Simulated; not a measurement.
A first try at energies of removing a hydrogen of Br2GeH3N, SMILES [NH2][GeH]([Br])[Br], using the program, Python API.

The script reads `br2geh3n.xyz`:
```text
7

N    -0.26230    1.16550    0.33200
Ge    0.43300   -0.43880   -0.13470
Br    1.03930   -1.55740    1.78950
Br   -1.05870   -1.69800   -1.29310
H    -1.16770    0.99920    0.86070
H    -0.62900    1.66750   -0.57260
H     1.70660   -0.20600   -1.02750
```

The script, `bde.py`:
```python
"""Cost of removing each kind of hydrogen from Br2GeH3N, fragments frozen."""

import dft as az


def energy_of(molecule, charge=0, unpaired=0):
    calc = molecule.calculation().basis(gaussian="def2-SVP").functional("B3LYP")
    if charge:
        calc = calc.charge(charge)
    if unpaired:
        calc = calc.spin("collinear", total=unpaired)
    report = calc.run(outdir="tmp").report
    if report["published_state_doubts"]:
        print("  doubts:", report["published_state_doubts"])
    return report["free_energy_ev"]

def without(molecule, index):
    rest = az.Crystal.molecule()
    for i, site in enumerate(molecule.cartesian_sites):
        if i != index:
            rest = rest.atom(site.symbol, site.position_ang)
    return rest

system = az.Crystal.molecule_from_extxyz("br2geh3n.xyz")

whole = energy_of(system, 0)
hydrogen = energy_of(az.Crystal.molecule().atom("H", (0, 0, 0)), 0, 1)
print(f"E(molecule) = {whole:.5f} eV, E(H) = {hydrogen:.5f} eV")
for index in [5, 6]:
    radical = energy_of(without(system, index), 0, 1)
    print(f"H{index}: homolysis {(radical + hydrogen - whole):.3f} eV")
```

```console
$ python bde.py
Traceback (most recent call last):
  File "bde.py", line 26, in <module>
    whole = energy_of(system, 0)
  File "bde.py", line 12, in energy_of
    report = calc.run(outdir="tmp").report
             ~~~~~~~~^^^^^^^^^^^^^^
TypeError: Calculation.run() got an unexpected keyword argument 'outdir'
```

Find the fault and give the corrected script.

The fault: run() has no such keyword. The correction:

`bde.py`
```python
"""Cost of removing each kind of hydrogen from Br2GeH3N, fragments frozen."""

import dft as az


def energy_of(molecule, charge=0, unpaired=0):
    calc = molecule.calculation().basis(gaussian="def2-SVP").functional("B3LYP")
    if charge:
        calc = calc.charge(charge)
    if unpaired:
        calc = calc.spin("collinear", total=unpaired)
    report = calc.run().report
    if report["published_state_doubts"]:
        print("  doubts:", report["published_state_doubts"])
    return report["free_energy_ev"]

def without(molecule, index):
    rest = az.Crystal.molecule()
    for i, site in enumerate(molecule.cartesian_sites):
        if i != index:
            rest = rest.atom(site.symbol, site.position_ang)
    return rest

system = az.Crystal.molecule_from_extxyz("br2geh3n.xyz")

whole = energy_of(system, 0)
hydrogen = energy_of(az.Crystal.molecule().atom("H", (0, 0, 0)), 0, 1)
print(f"E(molecule) = {whole:.5f} eV, E(H) = {hydrogen:.5f} eV")
for index in [5, 6]:
    radical = energy_of(without(system, index), 0, 1)
    print(f"H{index}: homolysis {(radical + hydrogen - whole):.3f} eV")
```

The mended script runs so:

```console
$ python bde.py
E(molecule) = -198129.74628 eV, E(H) = -13.63995 eV
H5: homolysis 4.734 eV
H6: homolysis 3.588 eV
```

Notes:
- Total energies depend on the basis set; only differences at equal settings carry meaning.
- The geometry is a force-field or estimated start, not a minimum of this method, and the basis set is short of its limit. All parts are taken at fixed geometry, without zero-point energy.
- b3lyp holds the VWN-RPA fit, as in Gaussian; the form of ORCA and Turbomole is b3lyp5.
- The spin-orbit lowering of heavy atoms is left out.
- Hardware and time: 22 s on 1 thread of AMD EPYC 9B14 (Zen 4), on a shared host, peak memory 0.58 GiB.
